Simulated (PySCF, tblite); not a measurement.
**Ge₃H₁₀NP: geometry, infrared bands and NMR shifts**

Aim: predict the infrared bands and NMR shifts of Ge₃H₁₀NP (`[PH2][GeH2][GeH2][NH][GeH3]`).

Computed with tblite 0.8.0 and PySCF 2.14.0, with density-fitted response routines of our own, on a single molecule in the gas phase. Atoms count from 0, in the outputs and in this text.

### 1 Starting geometry

15 atoms, charge 0, multiplicity 1; geometry from: force field or distance geometry start.

Bonds of the start (Å): P0–Ge1 2.28, Ge1–Ge2 2.38, Ge2–N3 1.88, N3–Ge4 1.87, P0–H5 1.45, P0–H6 1.46, Ge1–H7 1.55, Ge1–H8 1.57, Ge2–H9 1.54, Ge2–H10 1.56, N3–H11 1.05, Ge4–H12 1.55, Ge4–H13 1.54, Ge4–H14 1.56.

### 2 Optimising the geometry with GFN2-xTB

What the job is given:

```
{"job": {"kind": "relax", "xc": "GFN2-xTB", "basis": "xTB"}, "charge": 0, "multiplicity": 1}
P      2.734100     1.129700     0.166300
Ge     1.278600    -0.053300     1.468800
Ge    -0.110200    -1.402700     0.080500
N     -0.723800    -0.379100    -1.377600
Ge    -1.881500     0.908000    -0.683800
H      3.067200    -0.014900    -0.657100
H      1.678800     1.597100    -0.731400
H      0.410700     0.928900     2.298400
H      2.086600    -0.974600     2.444400
H      0.700200    -2.600000    -0.450900
H     -1.328200    -1.931400     0.892700
H     -1.304800    -1.027500    -1.958700
H     -1.090800     1.910000     0.198100
H     -2.983100     0.231400     0.154000
H     -2.538000     1.686400    -1.865600
```

On the command line:

```sh
OMP_NUM_THREADS=1 python probes_run.py task.json out
```

This one command runs all jobs of the session in turn.

Output:

```text
step      E/eV     max force
  0    -443.94404    1.218
  1    -444.03532    0.776
  2    -444.13680    1.068
  3    -444.17200    0.803
  4    -444.21868    0.450
  5    -444.23367    0.393
  6    -444.24772    0.358
  7    -444.25805    0.339
  8    -444.27283    0.335
  9    -444.28501    0.289
 10    -444.29366    0.201
 11    -444.30102    0.227
 12    -444.30853    0.265
 13    -444.31533    0.274
 14    -444.32062    0.218
 15    -444.32429    0.149
 16    -444.32686    0.101
 17    -444.32916    0.127
 18    -444.33139    0.114
 19    -444.33311    0.105
 20    -444.33441    0.083
 21    -444.33573    0.115
 22    -444.33752    0.133
 23    -444.33971    0.132
 24    -444.34155    0.090
 25    -444.34266    0.067
 26    -444.34345    0.076
 27    -444.34448    0.096
 28    -444.34596    0.111
 29    -444.34737    0.094
 30    -444.34818    0.064
 31    -444.34860    0.052
 32    -444.34906    0.062
 33    -444.34980    0.090
 34    -444.35086    0.106
 35    -444.35199    0.096
 36    -444.35283    0.066
 37    -444.35334    0.046
 38    -444.35377    0.049
 39    -444.35431    0.063
 40    -444.35497    0.091
 41    -444.35576    0.103
 42    -444.35651    0.075
 43    -444.35707    0.058
 44    -444.35742    0.046
 45    -444.35767    0.044
 46    -444.35796    0.048
 47    -444.35840    0.075
 48    -444.35907    0.111
 49    -444.35984    0.111
 50    -444.36035    0.065
 51    -444.36057    0.029
 52    -444.36071    0.031
 53    -444.36089    0.049
 54    -444.36121    0.071
 55    -444.36166    0.072
 56    -444.36206    0.044
 57    -444.36226    0.028
 58    -444.36236    0.028
 59    -444.36247    0.035
 60    -444.36263    0.038
 61    -444.36281    0.036
 62    -444.36292    0.028
 63    -444.36298    0.015
 64    -444.36302    0.016
 65    -444.36308    0.025
 66    -444.36318    0.032
 67    -444.36332    0.037
 68    -444.36345    0.026
 69    -444.36353    0.018
 70    -444.36358    0.016
 71    -444.36364    0.021
 72    -444.36375    0.028
 73    -444.36389    0.030
 74    -444.36403    0.027
 75    -444.36413    0.029
 76    -444.36419    0.023
 77    -444.36426    0.024
 78    -444.36440    0.029
 79    -444.36458    0.031
 80    -444.36476    0.027
 81    -444.36487    0.028
 82    -444.36493    0.017
 83    -444.36498    0.017
 84    -444.36503    0.022
 85    -444.36510    0.029
 86    -444.36517    0.028
 87    -444.36523    0.016
 88    -444.36527    0.014
 89    -444.36529    0.011
 90    -444.36530    0.011
 91    -444.36532    0.011
 92    -444.36535    0.016
 93    -444.36540    0.022
 94    -444.36545    0.017
 95    -444.36547    0.009
```

Relaxation path: (not every step is listed)

```csv
step,energy from step 0 (eV),largest force (eV/Å)
0,0.0000,1.2183
1,-0.0913,0.7758
2,-0.1928,1.0676
3,-0.2280,0.8031
4,-0.2746,0.4496
5,-0.2896,0.3929
6,-0.3037,0.3585
7,-0.3140,0.3390
8,-0.3288,0.3345
16,-0.3828,0.1014
24,-0.3975,0.0902
32,-0.4050,0.0616
40,-0.4109,0.0914
48,-0.4150,0.1112
56,-0.4180,0.0442
64,-0.4190,0.0161
72,-0.4197,0.0278
80,-0.4207,0.0274
88,-0.4212,0.0137
90,-0.4213,0.0106
91,-0.4213,0.0108
92,-0.4213,0.0164
93,-0.4214,0.0217
94,-0.4214,0.0172
95,-0.4214,0.0088
```

Distances of close pairs at the start and the end, largest changes first:

```csv
bond,before (Å),after (Å),change (Å)
P0–H6,1.462,1.389,-0.073
Ge4–H14,1.560,1.497,-0.063
P0–H5,1.449,1.390,-0.058
Ge4–H12,1.551,1.496,-0.055
N3–Ge4,1.865,1.815,-0.050
Ge1–H8,1.566,1.518,-0.049
Ge2–N3,1.884,1.839,-0.045
N3–H11,1.047,1.011,-0.036
```

The next job starts from the end point, and lists it.

### 3 Harmonic vibrations with GFN2-xTB

What the job is given:

```
{"job": {"kind": "ir", "xc": "GFN2-xTB", "basis": "xTB"}, "charge": 0, "multiplicity": 1}
P      2.674581     1.343694     0.225661
Ge     1.304198    -0.084597     1.394728
Ge    -0.139013    -1.548667     0.161420
N     -1.017678    -0.541440    -1.101458
Ge    -1.930973     0.982716    -0.730210
H      3.234808     0.299610    -0.501912
H      1.713864     1.574756    -0.751153
H      0.482912     0.716203     2.388340
H      2.165123    -0.925785     2.318922
H      0.561406    -2.605408    -0.677838
H     -1.139250    -2.326265     1.010322
H     -1.451854    -1.096765    -1.825705
H     -0.998618     1.858722     0.046037
H     -3.185443     0.762347     0.070895
H     -2.278476     1.598869    -2.049964
```

Output:

```text
mode    cm-1     km/mol
  1      24.8      0.04
  2      41.3      1.79
  3      63.8      0.96
  4      84.3      7.79
  5      88.4      2.71
  6     106.3      3.20
  7     161.6      4.98
  8     238.4      1.74
  9     286.9     30.39
 10     348.3      5.59
 11     368.2      1.73
 12     403.4     58.55
 13     474.9     23.84
 14     535.0    139.18
 15     546.0     89.84
 16     563.8    206.53
 17     595.8     93.16
 18     604.2    342.63
 19     664.8    505.43
 20     731.4    501.45
 21     744.5     24.66
 22     755.8     51.29
 23     789.9    109.99
 24     822.0    152.00
 25     829.4    185.28
 26     842.9    140.50
 27     867.4    228.89
 28    1088.1     82.51
 29    1117.5      8.58
 30    1770.9    481.70
 31    1829.9    203.62
 32    1861.9    542.87
 33    1901.9    604.29
 34    1928.7    334.55
 35    2004.2    450.63
 36    2049.9    515.29
 37    2246.0    117.67
 38    2305.8    145.30
 39    3396.1      2.83
```

The strongest bands and the atoms that carry them (share of the mass-weighted mode):

```csv
cm⁻¹,km/mol,atoms
604,342.6,"H10 63 %, H9 12 %"
665,505.4,"N3 27 %, H9 23 %, H12 14 %"
731,501.4,"N3 39 %, H9 15 %, H5 11 %"
1771,481.7,"H10 78 %, H9 19 %"
1862,542.9,"H9 75 %, H10 15 %"
1902,604.3,"H8 50 %, H7 45 %"
2004,450.6,"H14 37 %, H12 35 %, H13 26 %"
2050,515.3,"H12 51 %, H14 47 %"
```

### 4 NMR shieldings: PBE0/pcSseg-1

Same as in step 3 but for these lines:

```diff
@@ -1,2 +1,2 @@
-{"job": {"kind": "ir", "xc": "GFN2-xTB", "basis": "xTB"}, "charge": 0, "multiplicity": 1}
+{"job": {"kind": "nmr", "xc": "PBE0", "basis": "pcSseg-1"}, "charge": 0, "multiplicity": 1}
 P      2.674581     1.343694     0.225661
```

Method: GIAO PBE0/pcSseg-1 NMR shielding, non-relativistic, gas phase.

Output:

```text
coarse grid: 58504 points
cycle   1  E = -6631.3288681539  dE = -1.787e+00  |g| = 1.488e+00  |ddm| = 3.801e+00
cycle   2  E = -6631.1981099789  dE =  1.308e-01  |g| = 1.590e+00  |ddm| = 1.496e+00
cycle   3  E = -6631.4548553686  dE = -2.567e-01  |g| = 2.957e-01  |ddm| = 1.129e+00
cycle   4  E = -6631.4722373977  dE = -1.738e-02  |g| = 1.013e-01  |ddm| = 2.969e-01
cycle   5  E = -6631.4739664699  dE = -1.729e-03  |g| = 1.241e-02  |ddm| = 8.566e-02
cycle   6  E = -6631.4740048762  dE = -3.841e-05  |g| = 4.043e-03  |ddm| = 2.160e-02
cycle   7  E = -6631.4740096160  dE = -4.740e-06  |g| = 1.108e-03  |ddm| = 5.907e-03
final grid: 115752 points
cycle   8  E = -6631.4739476944  dE = -5.070e-08  |g| = 1.276e-03  |ddm| = 2.564e-03
cycle   9  E = -6631.4739476338  dE =  6.057e-08  |g| = 1.537e-03  |ddm| = 1.538e-03
cycle  10  E = -6631.4739478372  dE = -2.034e-07  |g| = 1.164e-04  |ddm| = 8.332e-04
cycle  11  E = -6631.4739478401  dE = -2.872e-09  |g| = 2.491e-05  |ddm| = 1.150e-04
cycle  12  E = -6631.4739478403  dE = -1.392e-10  |g| = 3.042e-06  |ddm| = 2.471e-05
converged SCF energy = -6631.4739478403

GIAO shielding tensors (ppm)
atom      isotropic    diamagn.    paramagn.     s11        s22        s33       span
  0 P      636.409     966.474    -330.065    576.487    610.581    722.159    145.671
  1 Ge    1613.190    2757.862   -1144.672   1506.146   1597.111   1736.312    230.165
  2 Ge    1434.661    2755.645   -1320.985   1301.940   1384.396   1617.646    315.706
  3 N      286.240     326.499     -40.258    255.018    265.820    337.883     82.865
  4 Ge    1465.586    2756.564   -1290.978   1326.121   1415.873   1654.764    328.643
  5 H       30.549      30.052       0.497     24.650     27.644     39.354     14.704
  6 H       30.140      30.626      -0.486     22.917     29.636     37.866     14.948
  7 H       27.631      29.901      -2.270     20.852     22.830     39.211     18.358
  8 H       27.982      29.464      -1.481     20.782     22.528     40.637     19.856
  9 H       26.746      29.381      -2.635     19.974     21.859     38.406     18.432
 10 H       26.394      29.189      -2.794     18.970     21.610     38.604     19.634
 11 H       32.916      32.171       0.744     20.493     30.018     48.235     27.742
 12 H       27.558      30.751      -3.193     19.313     26.524     36.838     17.525
 13 H       27.092      29.030      -1.938     19.933     21.989     39.353     19.420
 14 H       27.224      28.896      -1.672     20.155     22.015     39.502     19.347
```

Run time: 2.8 min. Hardware: 1 thread of AMD EPYC, shared host; peak memory 0.97 GiB.

Shifts follow as δ = σ(reference) − σ, with reference shieldings (ppm) from runs at the same level and on the same kind of geometry: ¹H TMS 31.72, ¹⁵N NH3 267.7, ³¹P H3PO4 318.4, ⁷³Ge GeMe4 1331. The references are single molecules in the gas phase, so shifts against H2O, NH3, PH3, H3PO4 or CFCl3 are not on the usual liquid scales and can be off by tens of ppm. Atoms listed in one row are averaged.

```csv
atoms,environment,σ (ppm),δ (ppm)
"H9, H10","hydrogen on a germanium bonded to Ge, N",26.57,5.15
"H12, H13, H14",hydrogen on a germanium bonded to N,27.29,4.43
"H7, H8","hydrogen on a germanium bonded to Ge, P",27.81,3.91
"H5, H6",hydrogen on a phosphorus bonded to Ge,30.34,1.37
H11,hydrogen on a nitrogen bonded to 2 Ge,32.92,-1.20
P0,"phosphorus bonded to Ge, 2 H",636.4,-318.0
Ge2,"germanium bonded to Ge, N, 2 H",1435,-104
Ge4,"germanium bonded to N, 3 H",1466,-135
Ge1,"germanium bonded to Ge, P, 2 H",1613,-282
N3,"nitrogen bonded to 2 Ge, H",286.2,-18.5
```

The run also stored atomic charges by several schemes (e):

```csv
atoms,Mulliken,IAO,Hirshfeld,ESP fit
P0,-0.05,-0.05,0.00,-0.30
Ge1,-0.17,0.18,0.18,0.23
Ge2,0.42,0.50,0.27,0.16
N3,-0.93,-0.87,-0.34,-0.79
Ge4,0.44,0.62,0.34,0.33
```

Mayer bond orders: P0–Ge1 1.03, Ge1–Ge2 0.88, Ge2–N3 0.86, N3–Ge4 0.89.

Orbitals, density, ELF and potential are computed afterwards from the orbital file.

Frontier orbitals at PBE0/pcSseg-1, with the share of their density that lies nearest to each atom:

```csv
orbital,energy (eV),lies on
HOMO,-7.06,N3 53 %; H10 12 %; H13 8 %
LUMO,-0.47,"P0 19 %; Ge1, Ge2 about 16 % each; H10 12 %"
```

ELF in a plane through or near 4 of the atoms.

Ten even steps from ' ' (0.00) to '@' (1.00):
```
                                                        
                                                        
                                                        
          ..--==::                                      
      ..==##%%%%**--          --==--                    
      --**%%@@@@##==..      ==@@@@@@++..                
      --++%%@@%%##==..      %%@@@@@@##--::::..          
      ..::++######++--..    ##@@@@%%::....--..          
          ..--++**==----..  ::%%##----++..++==..        
            ::--::++--..--..    ::::....==%%%%++..      
      ..--##%%====--**::++==..  ....::==##@@@@++::      
      **@@@@@@@@--....==##**--........  ..--==::        
      **@@@@@@@@##==++****----::..                      
      ..**@@@@@@==..::--====##%%**::                    
          ..--..      ..==@@@@@@@@@@--                  
                        ++@@@@@@@@@@**                  
                        ::%%@@@@@@##..                  
                          ::++++--..                    
                                                        
                                                        
```
The map spans 11.2 Å across and 10.5 Å up, centred on the molecule. Atoms in the plane (x, y in Å): Ge1 (-1.7, -0.2), H8 (-3.0, -1.0), H10 (0.5, -2.7), H12 (1.0, 1.6).

On the surface of density 0.002 e/bohr³ the electrostatic potential runs from -0.86 V near N3 to 1.47 V near H11.

### 5 What came out

```
                                                              quantity                              value
                             strongest single infrared mode (GFN2-xTB)              1902 cm⁻¹, 604 km/mol
                                          zero-point energy (GFN2-xTB)                      51.6 kcal/mol
¹H shifts against TMS (PBE0/pcSseg-1, means over atoms taken as alike)  5.15, 4.43, 3.91, 1.37, -1.20 ppm
                              ³¹P shifts against H3PO4 (PBE0/pcSseg-1)                         -318.0 ppm
                             ⁷³Ge shifts against GeMe4 (PBE0/pcSseg-1)               -104, -135, -282 ppm
                                ¹⁵N shifts against NH3 (PBE0/pcSseg-1)                          -18.5 ppm
                                 surface potential, least and greatest                 -0.86 V and 1.47 V
```

Relaxing lowered the energy by 0.421 eV in 95 steps; the close pair that moved most is P0–H6, from 1.462 to 1.389 Å. No mode is imaginary among the 39: a minimum at this level. The strongest single mode, at 1902 cm⁻¹, moves mainly H8 and H7. GFN2-xTB is a fitted tight-binding method: band positions and strengths are rough. Its intensities can rank the bands wrongly. By nearest atom (PBE0/pcSseg-1), the HOMO sits on N3 53 %; H10 12 % and the LUMO on P0 19 %; Ge1, Ge2 about 16 % each. Spin-orbit coupling is left out, which matters for shieldings and couplings at and beside the heavy atoms.
